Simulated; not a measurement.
# TaO3: the cost of one run

Computed with an electronic-structure code (DFT PBE, scalar-relativistic, plane waves, PAW, unless a step's input says otherwise).

11 further runs of the same task are left out: 11 set aside as unsound or not needed.

## 1. Starting point

The structure is cubic, space group Pm-3m (No. 221). Conventional cell: a = 3.956 Å, b = 3.956 Å, c = 3.956 Å, α = 90.00°, β = 90.00°, γ = 90.00°. Ta (site symmetry m-3m) has 6 O at 1.98 Å as nearest neighbours. O (site symmetry 4/mmm) has 2 Ta at 1.98 Å as nearest neighbours.

As a file:

```
Ta O
1.0
     3.95617    0.00000    0.00000
     0.00000    3.95617    0.00000
     0.00000    0.00000    3.95617
Ta O
1 3
Direct
  0.50000 0.50000 0.50000
  0.00000 0.50000 0.50000
  0.50000 0.50000 0.00000
  0.50000 0.00000 0.50000
```

It goes back to an entry of the Materials Project, which need not be the stable form.

This cell was relaxed beforehand with the same method: volume 15.48 Å³/atom, gap on the mesh none (metal), site moments up to 0.3 μB.

## 2. The scan

The energy is mapped over a normal mode and a strain (zone-centre modes of the cell shown) (x along [1 0 0], y along [0 1 0], z along [0 0 1] of the conventional cell).

- amplitude of mode 4 (144 cm⁻¹), largest displacement in the unstrained cell: 11 values from −0.292 to 0.292 Å
- strain +e along z and -e/2 along x and y: 7 values from −7.00 to 7.00 %

Nothing else is relaxed (the pattern is fixed in fractional coordinates). Energies count from the relaxed high-symmetry cell. Points are written as (first, second).

The modes come from a phonon run on the reference cell, made beforehand.

The patterns, per unit of each coordinate (Å):

```tsv
atom	x1	y1	z1
Ta1	-0.227	0.000	0.000
O2	0.565	0.000	0.000
O3	1.000	0.000	0.000
O4	1.000	0.000	0.000
```

## 3. Grid point (−0.175 Å, −4.67 %)

The input, input.yaml:

```yaml
crystal:
  lattice:
    - [4.0485503487, 0.0, 0.0]
    - [0.0, 4.0485503487, 0.0]
    - [0.0, 0.0, 3.7714203815]
  atoms:
    - { symbol: Ta, position: [0.5100442132, 0.5, 0.5] }
    - { symbol: O, position: [-0.0250291137, 0.5, 0.5], spin: 0.35 }
    - { symbol: O, position: [0.4557147857, 0.5, 0.0], spin: 0.35 }
    - { symbol: O, position: [0.4557147857, 0.0, 0.5], spin: 0.35 }
basis:
  ecutwfc: 520.0
kpoints:
  mp_grid: { grid: [10, 10, 10] }
hamiltonian:
  xc: pbe
scf:
  occupations: { method: gaussian, width: 0.15 }
output:
  forces: true
  stress: true
  eigenvalues: true
  populations: true
magnetization:
  spin_polarized: true
```

Started as:

```sh
$ dft run input.yaml --threads 4 --pin off --max-ram 8192MiB --backend cpu --events-out ev --progress --plain --runs-dir out
```

**Question.** How long does this run take on 4 threads of Arm Neoverse V1, shared host, and how much memory does it need?

About 36 s, with a peak of 0.93 GiB.
